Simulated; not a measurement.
# BCl₂H₄N: a reaction over two bond lengths

How does the energy of the system BCl₂H₂N + H₂ change over two coordinates at once? A grid of runs gives the map.

Program: an electronic-structure code. Level of theory: RKS r2SCAN-D4/def2-SVP. These are calculated values, not measurements.

## 1. Reference run: BCl2H4N, relaxed

Contents of input.yaml:

```yaml
crystal:
  periodic: [false, false, false]
  atoms:
    - { symbol: B, position_ang: [-0.637094, 0.318846, -0.264371] }
    - { symbol: "N", position_ang: [0.970337, -0.385408, 0.154574] }
    - { symbol: Cl, position_ang: [-1.545398, -0.654984, -1.44779] }
    - { symbol: Cl, position_ang: [-0.62595, 2.098908, -0.337369] }
    - { symbol: H, position_ang: [-0.073203, -0.377022, 1.001411] }
    - { symbol: H, position_ang: [-1.016734, -0.118462, 1.136164] }
    - { symbol: H, position_ang: [1.717396, 0.316773, 0.179679] }
    - { symbol: H, position_ang: [1.210546, -1.198651, -0.422197] }
basis:
  gaussian: { orbitals: def2-SVP }
hamiltonian:
  xc: r2scan
  dispersion: d4
output:
  forces: true
relax:
  f_tol: 0.02
  max_steps: 120
  constraints:
    - { distance: [0, 5] }
    - { distance: [1, 4] }
    - { distance: [0, 1] }
    - { distance: [4, 5] }
  escape_saddle: false
```

Run with:

```bash
$ dft run input.yaml --threads 1 --pin off --max-ram 2560MiB --backend cpu --events-out ev --progress --plain --runs-dir out
```

Output (excerpt; [...] marks lines left out):

```text
Warning: RAYON_NUM_THREADS=1 ignored (pool sized by the plan → 1); use --threads N
[...]
Functional definition: r2SCAN
[...]
948 factors; their error is unknown
[...]
mean field -27265.29427931 eV, -1001.9810836844 hartree, gradient 1.1e-5 eV, S^2 0.000000; 0 other end points of the search recorded, 0 dependent functions left out
[...]
reference -27265.29428658 eV, -1001.9810839515 hartree; 25, 25 occupied and 59, 59 virtual orbitals, 948 factors
relax step   1: F+E_penalty+E_count = -27265.33804418 eV  Δ(F+E_penalty+E_count) = +0.000e0 eV  max|allowed force component| = 2.366e-1 eV/Å  Δτ_max = 0.0000 Å  (27 SCF iters, accepted)
[...]
relax step   3: F+E_penalty+E_count = -27265.34142975 eV  Δ(F+E_penalty+E_count) = -3.503e-4 eV  max|allowed force component| = 3.897e-2 eV/Å  Δτ_max = 0.0085 Å  (31 SCF iters, accepted)
[...]
relax step   4: F+E_penalty+E_count = -27265.34163822 eV  Δ(F+E_penalty+E_count) = -2.085e-4 eV  max|allowed force component| = 1.262e-2 eV/Å  Δτ_max = 0.0043 Å  (32 SCF iters, accepted)
  distance B 0 - H 5 held at 1.515541 Å   reaction = +1.2623e0 eV/Å
  distance N 1 - H 4 held at 1.343942 Å   reaction = +2.6677e-1 eV/Å
  distance B 0 - N 1 held at 1.804251 Å   reaction = +2.3394e0 eV/Å
  distance H 4 - H 5 held at 0.987554 Å   reaction = -9.8845e-1 eV/Å
948 factors; their error is unknown
mean field -27265.29785181 eV, -1001.9812149715 hartree, gradient 1.7e-5 eV, S^2 0.000000; 1 other end points of the search recorded, 0 dependent functions left out
[...]
reference -27265.29785907 eV, -1001.9812152383 hartree; 25, 25 occupied and 59, 59 virtual orbitals, 948 factors
Total energy: -27265.34164548 eV, -1001.9828243589 hartree
Atom 0 at    -0.637997     0.318743    -0.263025 Å, force     1.770147    -1.272634     1.700506 eV/Å
Atom 1 at     0.971284    -0.384434     0.150595 Å, force    -2.295098     0.912360    -0.371807 eV/Å
Atom 2 at    -1.540131    -0.657030    -1.441245 Å, force     0.004880     0.004755     0.006140 eV/Å
Atom 3 at    -0.621871     2.093317    -0.334098 Å, force     0.000103    -0.010125     0.000094 eV/Å
Atom 4 at    -0.076651    -0.372523     0.991945 Å, force     1.152815    -0.257441    -0.313194 eV/Å
Atom 5 at    -1.019524    -0.117366     1.137371 Å, force    -0.624981     0.619701    -1.023606 eV/Å
Atom 6 at     1.714116     0.311508     0.179982 Å, force    -0.000910     0.012621     0.005707 eV/Å
Atom 7 at     1.210674    -1.192214    -0.421424 Å, force    -0.006954    -0.009237    -0.003841 eV/Å
Dipole moment:     0.474518    -0.214038     0.136955 e Å
```

Wall time 16 s (1 thread of Intel Xeon Platinum 8375C at 2.90GHz (Ice Lake), shared host); peak memory 0.17 GiB.

Relaxation path:

| step | energy from step 1 (eV) | largest force component (eV/Å) |
| --- | --- | --- |
| 1 | 0.0000 | 0.2366 |
| 2 | -0.0030 | 0.0688 |
| 3 | -0.0034 | 0.0390 |
| 4 | -0.0036 | 0.0126 |

Close pairs (by a distance rule), those that changed most:

| bond | before (Å) | after (Å) | change (Å) |
| --- | --- | --- | --- |
| N2–H7 | 1.026 | 1.018 | -0.007 |
| N2–H8 | 1.026 | 1.018 | -0.007 |
| B1–Cl3 | 1.782 | 1.776 | -0.006 |
| B1–Cl4 | 1.782 | 1.776 | -0.006 |

## 2. Plan of the scan

- distance B1–H6 (bond that forms): 9 values from 1.035 to 2.535 Å
- distance H5–H6 (bond that breaks): 9 values from 0.666 to 2.466 Å

Relaxed at each point: all other coordinates. Energies count from a guessed transition structure relaxed with its forming and breaking bonds held. Points are written as (first, second).

Of the runs on the grid, 3 are shown in the steps below; the others differ only in the two coordinates.

## 3. Point (1.146 Å, 2.189 Å)

Contents of input.yaml:

```yaml
crystal:
  periodic: [false, false, false]
  atoms:
    - { symbol: B, position_ang: [-0.597285, 0.078224, 0.03154] }
    - { symbol: "N", position_ang: [0.866275, -0.453795, -0.016965] }
    - { symbol: Cl, position_ang: [-1.324276, -0.004749, -1.641619] }
    - { symbol: Cl, position_ang: [-0.603909, 1.919775, 0.669464] }
    - { symbol: H, position_ang: [-1.317967, -0.619785, 0.877882] }
    - { symbol: H, position_ang: [0.44044, 0.517397, 0.240275] }
    - { symbol: H, position_ang: [1.330142, -0.42813, -0.920722] }
    - { symbol: H, position_ang: [1.206483, -1.008937, 0.760248] }
basis:
  gaussian: { orbitals: def2-SVP }
hamiltonian:
  xc: r2scan
  dispersion: d4
output:
  forces: true
relax:
  f_tol: 0.02
  max_steps: 50
  escape_saddle: false
  constraints: [{ distance: [0, 5] }, { distance: [4, 5] }]
scf:
  lower_state_search: "off"
```

Run with:

```bash
$ dft run input.yaml --threads 1 --pin off --max-ram 2560MiB --backend cpu --events-out ev --progress --plain --runs-dir out
```

Output:

```text
Warning: RAYON_NUM_THREADS=1 ignored (pool sized by the plan → 1); use --threads N
The last accepted step is kept in <dir> (removed where the run ends without a failure and the disk answers)
Engine: dft, x86_64-unknown-linux-gnu
Functional definition: r2SCAN
  parameter k0 = 0.174
  parameter k1 = 0.065
  parameter a1 = 4.9479
  exchange = r2scan_x(k0 = k0, k1 = k1, a1 = a1)
  correlation = r2scan_c
these checks for a lower state are left out or cut short: stability, starts, cluster_reference, orbital_swaps, neighbouring_geometries, increment
948 factors; their error is unknown
mean field evaluation 1: about -27260.2079 eV, gradient 4.6e1 eV
mean field evaluation 2: about -27254.0054 eV, gradient 6.8e1 eV
mean field evaluation 4: about -27264.5715 eV, gradient 1.9e0 eV
mean field evaluation 8: about -27264.5819 eV, gradient 3.2e-2 eV
mean field evaluation 16: about -27264.5341 eV, gradient 1.1e-3 eV
mean field -27264.53413314 eV, -1001.9531488278 hartree, gradient 4.4e-6 eV, S^2 0.000000; 0 other end points of the search recorded, 0 dependent functions left out
the calculation of the forces begins
reference -27264.53414030 eV, -1001.9531490909 hartree; 25, 25 occupied and 59, 59 virtual orbitals, 948 factors
relax step   1: F+E_penalty+E_count = -27264.57437669 eV  Δ(F+E_penalty+E_count) = +0.000e0 eV  max|allowed force component| = 1.438e0 eV/Å  Δτ_max = 0.0000 Å  (16 SCF iters, accepted)
  distance B 0 - H 5 held at 1.146000 Å   reaction = -9.3710e0 eV/Å
  distance H 4 - H 5 held at 2.189000 Å   reaction = +1.6430e0 eV/Å
these checks for a lower state are left out or cut short: stability, starts, cluster_reference, orbital_swaps, neighbouring_geometries, increment
948 factors; their error is unknown
mean field -27264.61744525 eV, -1001.9562104916 hartree, gradient 1.9e-6 eV, S^2 0.000000; 0 other end points of the search recorded, 0 dependent functions left out
the calculation of the forces begins
reference -27264.61745241 eV, -1001.9562107547 hartree; 25, 25 occupied and 59, 59 virtual orbitals, 948 factors
relax step   2: F+E_penalty+E_count = -27264.65773651 eV  Δ(F+E_penalty+E_count) = -8.336e-2 eV  max|allowed force component| = 6.498e-1 eV/Å  Δτ_max = 0.0677 Å  (19 SCF iters, accepted)
  distance B 0 - H 5 held at 1.146000 Å   reaction = -9.0043e0 eV/Å
  distance H 4 - H 5 held at 2.189000 Å   reaction = +1.2577e0 eV/Å
these checks for a lower state are left out or cut short: stability, starts, cluster_reference, orbital_swaps, neighbouring_geometries, increment
948 factors; their error is unknown
mean field evaluation 32: about -27264.6698 eV, gradient 1.4e-3 eV
mean field -27264.66982951 eV, -1001.9581355774 hartree, gradient 1.4e-6 eV, S^2 0.000000; 0 other end points of the search recorded, 0 dependent functions left out
the calculation of the forces begins
reference -27264.66983668 eV, -1001.9581358411 hartree; 25, 25 occupied and 59, 59 virtual orbitals, 948 factors
relax step   3: F+E_penalty+E_count = -27264.71009823 eV  Δ(F+E_penalty+E_count) = -5.236e-2 eV  max|allowed force component| = 5.687e-1 eV/Å  Δτ_max = 0.1372 Å  (18 SCF iters, accepted)
  distance B 0 - H 5 held at 1.146000 Å   reaction = -8.2579e0 eV/Å
  distance H 4 - H 5 held at 2.189000 Å   reaction = +5.2308e-1 eV/Å
these checks for a lower state are left out or cut short: stability, starts, cluster_reference, orbital_swaps, neighbouring_geometries, increment
948 factors; their error is unknown
mean field -27264.68267143 eV, -1001.9586075093 hartree, gradient 1.9e-6 eV, S^2 0.000000; 0 other end points of the search recorded, 0 dependent functions left out
the calculation of the forces begins
reference -27264.68267860 eV, -1001.9586077728 hartree; 25, 25 occupied and 59, 59 virtual orbitals, 948 factors
relax step   4: F+E_penalty+E_count = -27264.72293644 eV  Δ(F+E_penalty+E_count) = -1.284e-2 eV  max|allowed force component| = 2.269e-1 eV/Å  Δτ_max = 0.0581 Å  (19 SCF iters, accepted)
  distance B 0 - H 5 held at 1.146000 Å   reaction = -8.0967e0 eV/Å
  distance H 4 - H 5 held at 2.189000 Å   reaction = +4.2161e-1 eV/Å
these checks for a lower state are left out or cut short: stability, starts, cluster_reference, orbital_swaps, neighbouring_geometries, increment
948 factors; their error is unknown
mean field -27264.68817691 eV, -1001.9588098319 hartree, gradient 2.0e-6 eV, S^2 0.000000; 0 other end points of the search recorded, 0 dependent functions left out
the calculation of the forces begins
reference -27264.68818409 eV, -1001.9588100959 hartree; 25, 25 occupied and 59, 59 virtual orbitals, 948 factors
relax step   5: F+E_penalty+E_count = -27264.72843543 eV  Δ(F+E_penalty+E_count) = -5.499e-3 eV  max|allowed force component| = 1.262e-1 eV/Å  Δτ_max = 0.0199 Å  (20 SCF iters, accepted)
  distance B 0 - H 5 held at 1.146000 Å   reaction = -7.9966e0 eV/Å
  distance H 4 - H 5 held at 2.189000 Å   reaction = +4.4626e-1 eV/Å
these checks for a lower state are left out or cut short: stability, starts, cluster_reference, orbital_swaps, neighbouring_geometries, increment
948 factors; their error is unknown
mean field -27264.69016150 eV, -1001.9588827643 hartree, gradient 2.0e-6 eV, S^2 0.000000; 0 other end points of the search recorded, 0 dependent functions left out
the calculation of the forces begins
reference -27264.69016870 eV, -1001.9588830289 hartree; 25, 25 occupied and 59, 59 virtual orbitals, 948 factors
relax step   6: F+E_penalty+E_count = -27264.73040852 eV  Δ(F+E_penalty+E_count) = -1.973e-3 eV  max|allowed force component| = 3.112e-2 eV/Å  Δτ_max = 0.0197 Å  (20 SCF iters, accepted)
  distance B 0 - H 5 held at 1.146000 Å   reaction = -7.9357e0 eV/Å
  distance H 4 - H 5 held at 2.189000 Å   reaction = +4.5536e-1 eV/Å
these checks for a lower state are left out or cut short: stability, starts, cluster_reference, orbital_swaps, neighbouring_geometries, increment
948 factors; their error is unknown
mean field -27264.69026424 eV, -1001.9588865400 hartree, gradient 2.0e-6 eV, S^2 0.000000; 0 other end points of the search recorded, 0 dependent functions left out
the calculation of the forces begins
reference -27264.69027144 eV, -1001.9588868046 hartree; 25, 25 occupied and 59, 59 virtual orbitals, 948 factors
relax step   7: F+E_penalty+E_count = -27264.73050970 eV  Δ(F+E_penalty+E_count) = -1.012e-4 eV  max|allowed force component| = 8.900e-3 eV/Å  Δτ_max = 0.0051 Å  (21 SCF iters, accepted)
  distance B 0 - H 5 held at 1.146000 Å   reaction = -7.9095e0 eV/Å
  distance H 4 - H 5 held at 2.189000 Å   reaction = +4.3336e-1 eV/Å
Total energy: -27264.73051690 eV, -1001.9603657980 hartree
Atom 0 at    -0.649425     0.021392     0.061346 Å, force    -7.203247    -3.243325    -0.322747 eV/Å
Atom 1 at     0.803791    -0.532576    -0.018455 Å, force    -0.002031    -0.008900     0.002285 eV/Å
Atom 2 at    -1.259057     0.088252    -1.662139 Å, force     0.000362    -0.000479     0.000561 eV/Å
Atom 3 at    -0.549123     1.837166     0.779885 Å, force    -0.002596    -0.000149     0.000196 eV/Å
Atom 4 at    -1.357319    -0.607914     0.825891 Å, force     0.349907     0.220214    -0.144303 eV/Å
Atom 5 at     0.394864     0.490979     0.108944 Å, force     6.861925     3.028588     0.467635 eV/Å
Atom 6 at     1.280398    -0.550921    -0.915666 Å, force     0.001296     0.002667     0.000376 eV/Å
Atom 7 at     1.335774    -0.746378     0.820297 Å, force    -0.005616     0.001385    -0.004003 eV/Å
Dipole moment:     0.912482    -0.390474     0.151310 e Å
Checks for a lower state left out: stability, starts, cluster_reference, orbital_swaps, neighbouring_geometries, increment
```

Wall time 22 s (1 thread of Intel Xeon Platinum 8375C at 2.90GHz (Ice Lake), shared host); peak memory 0.15 GiB.

Along the way:

| step | energy from step 1 (eV) | largest force component (eV/Å) |
| --- | --- | --- |
| 1 | 0.0000 | 1.4382 |
| 2 | -0.0834 | 0.6499 |
| 3 | -0.1357 | 0.5687 |
| 4 | -0.1486 | 0.2269 |
| 5 | -0.1541 | 0.1262 |
| 6 | -0.1560 | 0.0311 |
| 7 | -0.1561 | 0.0089 |

Close pairs (by a distance rule), those that changed most:

| bond | before (Å) | after (Å) | change (Å) |
| --- | --- | --- | --- |
| B1–H5 | 1.313 | 1.217 | -0.095 |
| N2–H6 | 1.091 | 1.110 | +0.018 |
| B1–Cl4 | 1.949 | 1.955 | +0.006 |
| B1–Cl3 | 1.826 | 1.829 | +0.003 |
| N2–H8 | 1.014 | 1.016 | +0.002 |
| B1–N2 | 1.558 | 1.557 | -0.001 |
| N2–H7 | 1.016 | 1.016 | -0.000 |
| B1–H6 | 1.146 | 1.146 | +0.000 |

Energy on the map's scale: 14 kcal/mol.

(Continued in part 2 of 2.)
